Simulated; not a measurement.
# BeN2: a trial structure relaxed, part 2 of 4

Aim: relax BeN2 from this start, anatase type (I4_1/amd, No. 141), and see where it ends.

DFT PBE, scalar-relativistic, plane waves, PAW. The steps go on from the part before.

### 3 A loose first relaxation

File input.yaml:

```yaml
crystal:
  lattice:
    - [-1.6517933857, 1.6517933857, 4.1519583281]
    - [1.6517933857, -1.6517933857, 4.1519583281]
    - [1.6517933857, 1.6517933857, -4.1519583281]
  atoms:
    - { symbol: Be, position: [0.0, 0.0, 0.0] }
    - { symbol: Be, position: [0.75, 0.25, 0.5] }
    - { symbol: "N", position: [0.2066, 0.2066, 0.0] }
    - { symbol: "N", position: [0.9566, 0.4566, 0.5] }
    - { symbol: "N", position: [0.5434, 0.0434, 0.5] }
    - { symbol: "N", position: [0.7934, 0.7934, 0.0] }
basis:
  ecutwfc: 420
kpoints:
  mp_grid: { grid: [8, 8, 8] }
hamiltonian:
  xc: pbe
scf:
  occupations: { method: gaussian, width: 0.1 }
  lower_state_search: "off"
output:
  forces: true
  stress: true
  eigenvalues: true
relax:
  adjacent_minimum: "off"
  f_tol: 0.04
  max_steps: 70
  cell: { stress_tol: 0.4 }
```

Run with:

```
dft run input.yaml --threads 1 --pin off --max-ram 2560MiB --backend cpu --events-out ev --progress --plain --runs-dir out
```

Standard output:

```text
Warning: RAYON_NUM_THREADS=1 ignored (pool sized by the plan → 1); use --threads N
basis.fft_grid_basis auto: the FFT boxes are laid along the combinations [[1, 0, 1], [0, 1, 1], [0, 0, 1]] of the cell's own vectors, 3.304, 3.304 and 4.764 Å long. The dense box has 24×24×32 points. Along the cell's own vectors, as sized, it would have 32×32×32, 1.78 times as many. Of the 16 symmetry operations that the crystal satisfies within crystal.symmetry.tolerance (time reversal apart; of a slab, those that keep its plane) the dense box along the cell's own vectors carries 16, and the one as laid loses 12 of those. basis.fft_grid_basis: typed keeps the cell's own vectors: state it where this run's energies or levels are differenced outside the engine with another run's, or held beside a run that keeps those vectors.
Engine: dft, x86_64-unknown-linux-gnu
Pseudopotentials: kind: paw
Pseudopotential: Be, paw, valence charge 2, recommended cutoff 420 eV (normal), Be.paw
Pseudopotential: N, paw, valence charge 5, recommended cutoff 420 eV (normal), N.paw
Functional definition: PBE
  parameter kappa = 0.804
  parameter beta = 0.06672455060314922
  exchange = pbe_x(kappa = kappa, mu = beta*pi^2/3)
  correlation = pbe_c(beta = beta)
Crystal: 6 atoms, lattice volume = 45.313 Å³
Basis set: ecut = 420 eV, 897 PW (Γ), FFT grids on a1+a3, a2+a3, a3, exchange–correlation on 48×48×64 points (8 copies of the dense FFT grid, shifted against one another)
Bands: 18, of which v1, the nominal top of the filled ones, is band 12 counted from 1 (11 counted from 0)
Symmetry: 16 space group operations
Space group: I41/amd (ITA 141), of the structure as read, at distance tolerance 3.6e-5 Å
k-points: 59 of 512
Non-local potential: Be, projectors of the file, l = 0: 2, l = 1: 2, l = 2: 1
Non-local potential: N, projectors of the file, l = 0: 2, l = 1: 2, l = 2: 1
PAW form: soft (Blöchl's): semilocal exchange-correlation on the pseudo side does not see the compensation charge
PAW one-centre angular grid: Be, 110 points (default); XC on 64 Gauss nodes
PAW one-centre angular grid: N, 110 points (default); XC on 64 Gauss nodes
Initial density: superposition of atomic densities (neutral atoms: chi_scale 0, normalization atom), corrected by the library's trained network
Initial wavefunctions: pseudopotential atomic-orbital guess
Functional: x = pbe(κ = 0.804, μ = 0.2195149727645171), c = pbe(β = 0.06672455060314922)
SCF iter   1: F=—  HF=-1711.037991 eV  |F-HF|=—  |Δ(HF+E_count)|=         —  Δρ=1.25e-2  dr2=2.51e-2  ethr=1.77e-3  ⟨swp⟩=6.3  Hψ=6196  notcnv=0
preconditioner: auto → Kerker (q_TF=auto, 2.454 Å⁻¹)  [metal: Δε(μ)=0.006 eV  Ē_g=11.962 eV  σ=0.100 eV  W_gap=0.03  n_scr=10 (ndim 8)  ℏωp=27.0 eV  f_vac=0.000  D(μ)=5.24/eV (n_scr^D=78)]
SCF iter   2: F=—  HF=-1711.033361 eV  |F-HF|=—  |Δ(HF+E_count)|=   4.63e-3  Δρ=6.14e-3  dr2=6.90e-3  ethr=1.04e-4  ⟨swp⟩=1.0  Hψ=1534  notcnv=0
SCF iter   3: F=—  HF=-1711.031812 eV  |F-HF|=—  |Δ(HF+E_count)|=   1.55e-3  Δρ=9.94e-4  dr2=1.56e-4  ethr=2.88e-5  ⟨swp⟩=2.0  Hψ=1709  notcnv=0
SCF iter   4: F=—  HF=-1711.031823 eV  |F-HF|=—  |Δ(HF+E_count)|=   1.07e-5  Δρ=2.10e-4  dr2=1.38e-5  ethr=6.52e-7  ⟨swp⟩=2.9  Hψ=1841  notcnv=0
SCF iter   5: F=—  HF=-1711.031598 eV  |F-HF|=—  |Δ(HF+E_count)|=   2.25e-4  Δρ=6.32e-5  dr2=1.42e-6  ethr=5.73e-8  ⟨swp⟩=2.2  Hψ=1721  notcnv=0
SCF iter   6: F=-1711.031599 eV  HF=-1711.031599 eV  |F-HF|=5.91e-8  |Δ(HF+E_count)|=   1.07e-6  Δρ=1.30e-5  dr2=7.02e-8  ethr=4.17e-10  ⟨swp⟩=7.0  Hψ=5163  notcnv=0
SCF 1 converged in 6 iterations: F = -1711.031599 eV  dr2 = 7.02e-8
relax step   1: F+E_penalty+E_count = -1711.03159909 eV  Δ(F+E_penalty+E_count) = +0.000e0 eV  max|allowed force component| = 8.643e-1 eV/Å  Δτ_max = 0.0000 Å  P = +22.989 GPa  Ω = 45.313 Å³  (6 SCF iters, dr2 threshold 1.00e-7 eV, accepted)
Crystal: 6 atoms, lattice volume = 47.899 Å³
Basis set: ecut = 420 eV, 923 PW (Γ), FFT grids on a1+a3, a2+a3, a3, exchange–correlation on 48×48×64 points (8 copies of the dense FFT grid, shifted against one another)
Initial density: handed on by an earlier stage of this run
Initial wavefunctions: those handed on with the density
iter 1 solved again at ethr=1.14e-4 eV; its pass at ethr=3.10e-3 eV (dr2=2.74e-2 eV) is discarded
SCF iter   1: F=—  HF=-1711.326597 eV  |F-HF|=—  |Δ(HF+E_count)|=         —  Δρ=7.34e-3  dr2=2.70e-2  ethr=1.14e-4  ⟨swp⟩=1.0  Hψ=6832  notcnv=0
preconditioner: auto → Kerker (q_TF=auto, 2.431 Å⁻¹)  [metal: Δε(μ)=0.007 eV  Ē_g=11.580 eV  σ=0.100 eV  W_gap=0.04  n_scr=10 (ndim 8)  ℏωp=26.3 eV  f_vac=0.000  D(μ)=5.61/eV (n_scr^D=78)]
SCF iter   2: F=—  HF=-1711.320249 eV  |F-HF|=—  |Δ(HF+E_count)|=   6.35e-3  Δρ=3.66e-3  dr2=9.48e-3  ethr=1.12e-4  ⟨swp⟩=1.0  Hψ=1062  notcnv=0
SCF iter   3: F=—  HF=-1711.317631 eV  |F-HF|=—  |Δ(HF+E_count)|=   2.62e-3  Δρ=1.21e-3  dr2=7.35e-4  ethr=3.95e-5  ⟨swp⟩=2.0  Hψ=1721  notcnv=0
SCF iter   4: F=—  HF=-1711.317783 eV  |F-HF|=—  |Δ(HF+E_count)|=   1.52e-4  Δρ=2.39e-4  dr2=1.26e-5  ethr=3.06e-6  ⟨swp⟩=2.1  Hψ=1788  notcnv=0
SCF iter   5: F=—  HF=-1711.317570 eV  |F-HF|=—  |Δ(HF+E_count)|=   2.13e-4  Δρ=6.42e-5  dr2=1.28e-6  ethr=5.27e-8  ⟨swp⟩=2.0  Hψ=1722  notcnv=0
SCF iter   6: F=-1711.317574 eV  HF=-1711.317574 eV  |F-HF|=6.70e-8  |Δ(HF+E_count)|=   3.16e-6  Δρ=1.25e-5  dr2=4.44e-8  ethr=2.50e-9  ⟨swp⟩=6.4  Hψ=4901  notcnv=0
SCF 2 converged in 6 iterations: F = -1711.317574 eV  dr2 = 4.44e-8
relax step   2: F+E_penalty+E_count = -1711.31757367 eV  Δ(F+E_penalty+E_count) = -2.860e-1 eV  max|allowed force component| = 5.622e-1 eV/Å  Δτ_max = 0.0038 Å  P = +11.251 GPa  Ω = 47.899 Å³  energy of the carried Pulay correction = -1.168e-2 eV  (6 SCF iters, dr2 threshold 6.00e-7 eV, accepted)
Crystal: 6 atoms, lattice volume = 50.667 Å³
Basis set: ecut = 420 eV, 987 PW (Γ), FFT grids on a1+a3, a2+a3, a3, exchange–correlation on 48×48×64 points (8 copies of the dense FFT grid, shifted against one another)
iter 1 solved again at ethr=1.45e-4 eV; its pass at ethr=3.10e-3 eV (dr2=3.48e-2 eV) is discarded
SCF iter   1: F=—  HF=-1711.472036 eV  |F-HF|=—  |Δ(HF+E_count)|=         —  Δρ=9.40e-3  dr2=3.45e-2  ethr=1.45e-4  ⟨swp⟩=1.0  Hψ=6923  notcnv=0
preconditioner: auto → Kerker (q_TF=auto, 2.409 Å⁻¹)  [metal: Δε(μ)=0.017 eV  Ē_g=11.210 eV  σ=0.100 eV  W_gap=0.10  n_scr=10 (ndim 8)  ℏωp=25.6 eV  f_vac=0.000  D(μ)=5.16/eV (n_scr^D=78)]
SCF iter   2: F=—  HF=-1711.464440 eV  |F-HF|=—  |Δ(HF+E_count)|=   7.60e-3  Δρ=4.63e-3  dr2=1.15e-2  ethr=1.44e-4  ⟨swp⟩=1.0  Hψ=1062  notcnv=0
SCF iter   3: F=—  HF=-1711.461458 eV  |F-HF|=—  |Δ(HF+E_count)|=   2.98e-3  Δρ=1.25e-3  dr2=8.10e-4  ethr=4.78e-5  ⟨swp⟩=2.0  Hψ=1629  notcnv=0
SCF iter   4: F=—  HF=-1711.461575 eV  |F-HF|=—  |Δ(HF+E_count)|=   1.18e-4  Δρ=2.55e-4  dr2=2.14e-5  ethr=3.37e-6  ⟨swp⟩=2.0  Hψ=1773  notcnv=0
SCF iter   5: F=—  HF=-1711.461375 eV  |F-HF|=—  |Δ(HF+E_count)|=   2.00e-4  Δρ=7.33e-5  dr2=2.31e-6  ethr=8.90e-8  ⟨swp⟩=2.1  Hψ=1737  notcnv=0
SCF iter   6: F=-1711.461379 eV  HF=-1711.461379 eV  |F-HF|=1.20e-7  |Δ(HF+E_count)|=   3.33e-6  Δρ=1.37e-5  dr2=6.96e-8  ethr=2.50e-9  ⟨swp⟩=6.1  Hψ=4814  notcnv=0
SCF 3 converged in 6 iterations: F = -1711.461379 eV  dr2 = 6.96e-8
relax step   3: F+E_penalty+E_count = -1711.46137867 eV  Δ(F+E_penalty+E_count) = -1.438e-1 eV  max|allowed force component| = 3.848e-1 eV/Å  Δτ_max = 0.0004 Å  P = +1.004 GPa  Ω = 50.667 Å³  energy of the carried Pulay correction = -2.349e-2 eV  (6 SCF iters, dr2 threshold 6.00e-7 eV, accepted)
[... from here on, the SCF cycles and remarks between the steps are left out ...]
relax step   4: F+E_penalty+E_count = -1711.55474770 eV  Δ(F+E_penalty+E_count) = -9.337e-2 eV  max|allowed force component| = 4.202e-1 eV/Å  Δτ_max = 0.0309 Å  P = +0.321 GPa  Ω = 50.653 Å³  energy of the carried Pulay correction = -2.343e-2 eV  (6 SCF iters, dr2 threshold 6.00e-7 eV, accepted)
relax step   5: F+E_penalty+E_count = -1711.62753406 eV  Δ(F+E_penalty+E_count) = -7.279e-2 eV  max|allowed force component| = 4.913e-1 eV/Å  Δτ_max = 0.1262 Å  P = +5.165 GPa  Ω = 49.744 Å³  energy of the carried Pulay correction = -1.963e-2 eV  (6 SCF iters, dr2 threshold 6.00e-7 eV, accepted)
relax step   6: F+E_penalty+E_count = -1711.69234333 eV  Δ(F+E_penalty+E_count) = -6.481e-2 eV  max|allowed force component| = 2.067e-1 eV/Å  Δτ_max = 0.0853 Å  P = -1.740 GPa  Ω = 51.714 Å³  energy of the carried Pulay correction = -2.778e-2 eV  (6 SCF iters, dr2 threshold 6.00e-7 eV, accepted)
relax step   7: F+E_penalty+E_count = -1711.69947889 eV  Δ(F+E_penalty+E_count) = -7.136e-3 eV  max|allowed force component| = 7.268e-3 eV/Å  Δτ_max = 0.0166 Å  P = +0.564 GPa  Ω = 51.458 Å³  energy of the carried Pulay correction = -2.674e-2 eV  (6 SCF iters, dr2 threshold 6.00e-7 eV, accepted)
relax step   8: F+E_penalty+E_count = -1711.70979791 eV  Δ(F+E_penalty+E_count) = -1.032e-2 eV  max|allowed force component| = 1.636e-2 eV/Å  Δτ_max = 0.0142 Å  P = +1.334 GPa  Ω = 50.710 Å³  energy of the carried Pulay correction = -2.367e-2 eV  (6 SCF iters, dr2 threshold 6.00e-7 eV, accepted)
relax step   9: F+E_penalty+E_count = -1711.71067009 eV  Δ(F+E_penalty+E_count) = -8.722e-4 eV  max|allowed force component| = 2.863e-3 eV/Å  Δτ_max = 0.0047 Å  P = -0.060 GPa  Ω = 51.250 Å³  energy of the carried Pulay correction = -2.589e-2 eV  (6 SCF iters, dr2 threshold 6.00e-7 eV, accepted)
relax step  10: F+E_penalty+E_count = -1711.81813323 eV  Δ(F+E_penalty+E_count) = -1.075e-1 eV  max|allowed force component| = 1.531e-3 eV/Å  Δτ_max = 0.0000 Å  P = +2.246 GPa  Ω = 51.250 Å³  stress off target by 5.19e0 GPa  SCF on the basis re-selected at this cell (its energy is not comparable with the rows above)  (6 SCF iters)
relax step  11: F+E_penalty+E_count = -1711.85570454 eV  Δ(F+E_penalty+E_count) = -3.757e-2 eV  max|allowed force component| = 9.033e-3 eV/Å  Δτ_max = 0.0135 Å  P = +1.124 GPa  Ω = 52.495 Å³  energy of the carried Pulay correction = -5.877e-3 eV  (6 SCF iters, dr2 threshold 6.00e-7 eV, accepted)
relax step  12: F+E_penalty+E_count = -1711.86216830 eV  Δ(F+E_penalty+E_count) = -6.464e-3 eV  max|allowed force component| = 9.830e-3 eV/Å  Δτ_max = 0.0086 Å  P = +0.124 GPa  Ω = 53.634 Å³  energy of the carried Pulay correction = -1.222e-2 eV  (6 SCF iters, dr2 threshold 6.00e-7 eV, accepted)
relax step  13: F+E_penalty+E_count = -1711.88421840 eV  Δ(F+E_penalty+E_count) = -2.205e-2 eV  max|allowed force component| = 1.112e-2 eV/Å  Δτ_max = 0.0000 Å  P = +0.365 GPa  Ω = 53.634 Å³  stress off target by 1.17e0 GPa  SCF on the basis re-selected at this cell (its energy is not comparable with the rows above)  (6 SCF iters)
relax step  14: F+E_penalty+E_count = -1711.88581331 eV  Δ(F+E_penalty+E_count) = -1.595e-3 eV  max|allowed force component| = 5.702e-3 eV/Å  Δτ_max = 0.0030 Å  P = +0.160 GPa  Ω = 54.147 Å³  energy of the carried Pulay correction = -2.201e-3 eV  (6 SCF iters, dr2 threshold 6.00e-7 eV, accepted)
relax step  15: F+E_penalty+E_count = -1711.88844842 eV  Δ(F+E_penalty+E_count) = -2.635e-3 eV  max|allowed force component| = 5.994e-3 eV/Å  Δτ_max = 0.0000 Å  P = +0.183 GPa  Ω = 54.147 Å³  stress off target by 5.20e-1 GPa  SCF on the basis re-selected at this cell (its energy is not comparable with the rows above)  (6 SCF iters)
relax step  16: F+E_penalty+E_count = -1711.88787834 eV  Δ(F+E_penalty+E_count) = +5.701e-4 eV  max|allowed force component| = 1.497e-3 eV/Å  Δτ_max = 0.0012 Å  P = -0.005 GPa  Ω = 54.485 Å³  energy of the carried Pulay correction = -1.437e-3 eV  (6 SCF iters, dr2 threshold 6.00e-7 eV, accepted)
iter 1 solved again at ethr=4.51e-7 eV; its pass at ethr=3.10e-3 eV (dr2=1.08e-4 eV) is discarded
SCF iter   1: F=—  HF=-1711.889697 eV  |F-HF|=—  |Δ(HF+E_count)|=         —  Δρ=6.50e-5  dr2=2.63e-7  ethr=4.51e-7  ⟨swp⟩=2.7  Hψ=8017  notcnv=0
preconditioner: auto → Kerker (q_TF=auto, 2.380 Å⁻¹)  [metal: Δε(μ)=0.009 eV  Ē_g=10.542 eV  σ=0.100 eV  W_gap=0.05  n_scr=10 (ndim 8)  ℏωp=24.6 eV  f_vac=0.000  D(μ)=3.11/eV (n_scr^D=32)]
SCF iter   2: F=—  HF=-1711.889525 eV  |F-HF|=—  |Δ(HF+E_count)|=   1.72e-4  Δρ=3.36e-5  dr2=6.14e-8  ethr=1.10e-9  ⟨swp⟩=2.0  Hψ=1766  notcnv=0
iter 3 did not close the SCF: its close was put off for the readings that it lacked (scf_convergence_deferred on its scf_iter line)
SCF iter   3: F=-1711.889525 eV  HF=-1711.889525 eV  |F-HF|=1.25e-8  |Δ(HF+E_count)|=   4.93e-7  Δρ=5.55e-6  dr2=2.55e-9  ethr=2.56e-10  ⟨swp⟩=2.1  Hψ=1760  notcnv=0
iter 4 did not close the SCF: its close was put off for the readings that it lacked (scf_convergence_deferred on its scf_iter line)
SCF iter   4: F=-1711.889525 eV  HF=-1711.889525 eV  |F-HF|=3.48e-11  |Δ(HF+E_count)|=   1.31e-8  Δρ=5.99e-7  dr2=1.31e-10  ethr=1.06e-11  ⟨swp⟩=2.0  Hψ=1750  notcnv=0
iter 5 did not close the SCF: its close was put off for the readings that it lacked (scf_convergence_deferred on its scf_iter line)
SCF iter   5: F=-1711.889525 eV  HF=-1711.889525 eV  |F-HF|=5.00e-12  |Δ(HF+E_count)|=  4.41e-11  Δρ=1.33e-7  dr2=8.27e-12  ethr=1.00e-12  ⟨swp⟩=1.0  Hψ=1062  notcnv=0
SCF iter   6: F=-1711.889525 eV  HF=-1711.889525 eV  |F-HF|=9.09e-13  |Δ(HF+E_count)|=  5.00e-12  Δρ=2.99e-8  dr2=5.00e-13  ethr=1.00e-12  ⟨swp⟩=1.6  Hψ=2765  notcnv=0
SCF 17 converged in 6 iterations: F = -1711.889525 eV  dr2 = 5.00e-13
relax step  17: F+E_penalty+E_count = -1711.88952539 eV  Δ(F+E_penalty+E_count) = -1.647e-3 eV  max|allowed force component| = 1.617e-3 eV/Å  Δτ_max = 0.0000 Å  P = +0.007 GPa  Ω = 54.485 Å³  stress off target by 1.38e-1 GPa  SCF on the basis re-selected at this cell (its energy is not comparable with the rows above)  (6 SCF iters)
basis re-selected at this cell: Δ(F+E_penalty+E_count) = -1.647e-3 eV, ΔP = +0.012 GPa vs the last step (what re-selecting the basis moved, of the pressure what is left beyond the Pulay correction that the steps carried, after the strain that the cell walked since its last selection, with what the two solves' SCF thresholds leave and, on support functions, any second-order correction that the steps lacked; it is no measure of the basis error at this ecutwfc). This SCF's stress stands 1.38e-1 GPa from its target on what of the cell is left free (relax.cell.stress_tol is 4.00e-1 GPa) and its largest allowed force component is 1.62e-3 eV/Å (relax.f_tol is 4.00e-2 eV/Å): within both
SCF converged after 6 iterations
Free energy (F): -1711.889525 eV
Harris-Foulkes:  -1711.889525 eV  (|F-HF|=9.09e-13)
Internal energy: -1711.874000 eV  (E = F + TS)
E sigma→0 (E₀):  -1711.881763 eV
Entropy (-TS):   -0.015526 eV (-2.588 meV/atom)
Fermi energy:    4.488188 eV
--- Per-component energies (eV) ---
  E_band       = -46.013883
  E_kinetic    = 536.143399
  E_local      = -804.678377  (includes V_loc(G=0)·N_el)
  E_nonlocal   = 199.059142
  E_hartree    = 216.168774
  E_xc         = -270.872042
  E_vxc        = -334.753997  (∫ρ·V_xc dr)
  E_paw        = -623.793906  (= ΣΔE_a)
  E_vpaw       = -74.121927  (= ΣTr[D̂ρ^β])
  E_aug_tail   = 0.000320  (compensation charges beyond the density's cutoff)
  E_ewald      = -963.901309
  E_smearing   = -0.015526  (= −TS)
  E_closure    = -0.000000  (closes the sum)
  Σ components = -1711.889525   (vs F -1711.889525, Δ=0.00e0)
--- Forces (eV/Å), atoms counted from 1 ---
  atom   1  Be     0.00000000     0.00000000     0.00000000
  atom   2  Be     0.00000000     0.00000000     0.00000000
  atom   3  N      0.00000000    -0.00000000     0.00161660
  atom   4  N      0.00000000    -0.00000000     0.00161660
  atom   5  N     -0.00000000    -0.00000000    -0.00161660
  atom   6  N      0.00000000     0.00000000    -0.00161660
  max |Σ_I F_I| component: 4.03e-17 eV/Å
--- Stress (GPa, compression-positive) ---
       -0.058926      -0.000000       0.000000
       -0.000000      -0.058926       0.000000
        0.000000       0.000000       0.138086
  P = ⅓ Tr σ = 0.0067 GPa (0.067 kbar)
--- Band table (eV; the first three rows and the last of 59) ---
  k-point 0: bands = ["-11.8301", "-9.7814", "-7.7361", "-5.9575", "-0.2714", "-0.2714", "0.2275", "0.2896", "0.2896", "3.4407", "4.4521", "5.3100", "5.6338", "5.6338", "5.7149", "5.7149", "13.6062", "14.8426"]
  k-point 1: bands = ["-11.5711", "-9.5926", "-7.9280", "-6.5676", "-0.7406", "-0.5478", "0.0337", "0.6370", "2.1602", "3.4846", "4.0510", "4.8675", "5.1489", "5.2617", "5.6533", "5.9327", "13.3242", "15.3751"]
  k-point 2: bands = ["-10.8385", "-9.1133", "-8.3829", "-7.6422", "-1.1706", "-0.6208", "-0.4929", "2.4653", "2.6771", "2.7334", "3.9161", "4.3903", "4.6020", "4.6932", "5.7032", "6.2777", "13.2924", "16.1721"]
  k-point 58: bands = ["-11.0807", "-11.0807", "-6.5245", "-6.5245", "-0.6181", "-0.6181", "0.7978", "0.7978", "1.5374", "1.5374", "4.8763", "4.8763", "5.1248", "5.1248", "6.0278", "6.0278", "14.6074", "14.6074"]
--- Relaxed structure (13 steps of the walk, 13 accepted, 4 SCFs on fresh bases) ---
  F+E_penalty+E_count = -1711.88952539 eV   max|allowed force component| = 1.617e-3 eV/Å   (the final SCF, on the basis selected at the relaxed cell)
  cell:  # Å, volume = 54.4846 Å³
    - [-1.6122487930797833, 1.6122487930797833, 5.240218932650834]
    - [1.6122487930797833, -1.6122487930797833, 5.240218932650834]
    - [1.6122487930797833, 1.6122487930797833, -5.240218932650834]
  atoms:
    - { symbol: Be, position: [-1.1337407700722294e-18, -1.1337407700722302e-18, -7.70552750467011e-34] }
    - { symbol: Be, position: [0.7500000000000001, 0.24999999999999997, 0.5000000000000001] }
    - { symbol: N, position: [0.21480918091150167, 0.21480918091150167, -3.6283490125366014e-35] }
    - { symbol: N, position: [0.9648091809115019, 0.4648091809115018, 0.5000000000000001] }
    - { symbol: N, position: [0.5351908190884984, 0.03519081908849836, 0.5000000000000001] }
    - { symbol: N, position: [0.7851908190884982, 0.7851908190884982, -3.534505855787332e-35] }
```

Run time: 62 s. Hardware: 1 thread of Intel Xeon Platinum 8259CL at 2.50GHz (Skylake/Cascade Lake), shared host; peak memory 0.42 GiB.

The steps of the relaxation:

| step | E - E(step 1) (eV/cell) | largest force component (eV/Å) | pressure (GPa) | volume (Å³) |
| --- | --- | --- | --- | --- |
| 1 | 0.0000 | 0.8643 | 22.99 | 45.31 |
| 2 | -0.2860 | 0.5622 | 11.25 | 47.90 |
| 3 | -0.4298 | 0.3848 | 1.00 | 50.67 |
| 4 | -0.5231 | 0.4202 | 0.32 | 50.65 |
| 5 | -0.5959 | 0.4913 | 5.17 | 49.74 |
| 6 | -0.6607 | 0.2067 | -1.74 | 51.71 |
| 7 | -0.6679 | 0.0073 | 0.56 | 51.46 |
| 8 | -0.6782 | 0.0164 | 1.33 | 50.71 |
| 9 | -0.6791 | 0.0029 | -0.06 | 51.25 |
| 10 | -0.7865 | 0.0015 | 2.25 | 51.25 |
| 11 | -0.8241 | 0.0090 | 1.12 | 52.50 |
| 12 | -0.8306 | 0.0098 | 0.12 | 53.63 |
| 13 | -0.8526 | 0.0111 | 0.37 | 53.63 |
| 14 | -0.8542 | 0.0057 | 0.16 | 54.15 |
| 15 | -0.8568 | 0.0060 | 0.18 | 54.15 |
| 16 | -0.8563 | 0.0015 | -0.01 | 54.48 |
| 17 | -0.8579 | 0.0016 | 0.01 | 54.48 |

Step 1 is the start. Steps 10, 13, 15, 17 each repeat the geometry before them on a plane-wave basis chosen anew, so the energy can jump there without any move.

Lengths and angles in the start's conventional setting:

|  | before | after | change |
| --- | --- | --- | --- |
| a (Å) | 3.304 | 3.224 | -2.4 % |
| b (Å) | 3.304 | 3.224 | -2.4 % |
| c (Å) | 8.304 | 10.480 | +26.2 % |
| volume (Å³/atom) | 7.55 | 9.08 | +20.2 % |
| shortest distance (Å) | 1.691 | 1.654 | -2.2 % |
| space group (0.01 Å) | I4_1/amd | I4_1/amd | same |

The run keeps the 16 symmetry operations of the start, so it could not have lowered the symmetry.

[end of part 2 of 4]
